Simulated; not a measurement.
# MnGaGe (P4/nmm): which magnetic order lies lowest

An exercise on one series of results from a longer session: the logs are not shown, and one member is left open.

Computed with an electronic-structure code (DFT PBE, scalar-relativistic, plane waves, PAW, unless a step's input says otherwise).

## The structure to begin with

Symmetry: P4/nmm, No. 129, tetragonal system. The conventional cell has a = 3.939 Å, b = 3.939 Å, c = 5.895 Å, α = 90.00°, β = 90.00°, γ = 90.00°. Mn (site symmetry -4m2) has 4 Ge at 2.57 Å and 4 Ga at 2.63 Å and 4 Mn at 2.79 Å as nearest neighbours. Ga (site symmetry 4mm) is surrounded by 5 Ge at 2.51 to 2.79 Å and 4 Mn at 2.63 Å. Ge (site symmetry 4mm) has 5 Ga at 2.51 to 2.79 Å and 4 Mn at 2.57 Å as nearest neighbours.

Coordinates:

```
CELL_PARAMETERS angstrom
3.93871 0.00000 0.00000
0.00000 3.93871 0.00000
0.00000 0.00000 5.89526
ATOMIC_POSITIONS crystal
Mn 0.00000 0.00000 0.00000
Mn 0.50000 0.50000 0.00000
Ga 0.00000 0.50000 0.70444
Ga 0.50000 0.00000 0.29556
Ge 0.00000 0.50000 0.27933
Ge 0.50000 0.00000 0.72067
```

This cell comes from an earlier session at PBE: 15.243 Å³/atom at 0.01 GPa, on a 10×10×8 mesh.

Set-up of the first run:

File input.yaml:

```yaml
crystal:
  lattice:
    - [3.9387098155, 0.0, 0.0]
    - [0.0, 3.9387098155, 0.0]
    - [0.0, 0.0, 5.8952568667]
  atoms:
    - { symbol: Mn, position: [0.0, 0.0, 0.0], spin: 3.5 }
    - { symbol: Mn, position: [0.5, 0.5, 0.0], spin: -3.5 }
    - { symbol: Ga, position: [0.0, 0.5, 0.7044418829] }
    - { symbol: Ga, position: [0.5, 0.0, 0.2955581171] }
    - { symbol: Ge, position: [0.0, 0.5, 0.2793297772] }
    - { symbol: Ge, position: [0.5, 0.0, 0.7206702228] }
basis:
  ecutwfc: 420
  ecutrho_ratio: 4
kpoints:
  mp_grid: { grid: [10, 10, 8] }
hamiltonian:
  xc: pbe
scf:
  occupations: { method: gaussian, width: 0.05 }
  lower_state_search: "off"
output:
  forces: true
  stress: true
  eigenvalues: true
  populations: true
magnetization:
  spin_polarized: true
```

Started as:

```
$ dft run input.yaml --threads 2 --pin off --max-ram 5120MiB --backend cpu --events-out ev --progress --plain --runs-dir out
```

Among the steps run: Antiferromagnetic, in the cell as typed; Ferromagnetic, larger cell; Antiferromagnetic, propagation vector (0, 0, 1/2); No spin polarisation.

One table of the session follows, with a row left open; its other results are not shown here.

| order | above the lowest (meV/atom) | largest moment (μB) |
| --- | --- | --- |
| ferromagnetic | ? | ? |
| antiferromagnetic, in the cell as typed | 34.5 | 2.51 |
| antiferromagnetic, propagation vector (0, 0, 1/2) | 51.0 | 2.47 |
| no spin polarisation | 132.0 | 0.00 |

Q: Estimate the row for ferromagnetic from the others.

As computed: above the lowest (meV/atom): 0.0; largest moment (μB): 2.14. In the column «above the lowest (meV/atom)» it is the lowest.

The first row is the run of the earlier session that started with parallel moments (-3992.3835 eV/atom). A larger cell is measured against the parallel state in that same cell where that was run, so that mesh errors cancel.

Caveats from the session: Only these orders were tried, at zero temperature; the one found in experiment may not be among them.

Wall times, where recorded: PBE single point (4 runs, 6 to 12 atoms), 19 s to 2.2 min each; PBE cell relaxation (6 atoms), 4.6 min. They ran on 2 threads of Intel Xeon Platinum 8375C (Ice Lake). This isn't a like-for-like benchmark. The hosts were shared with other jobs. The program was a development build.
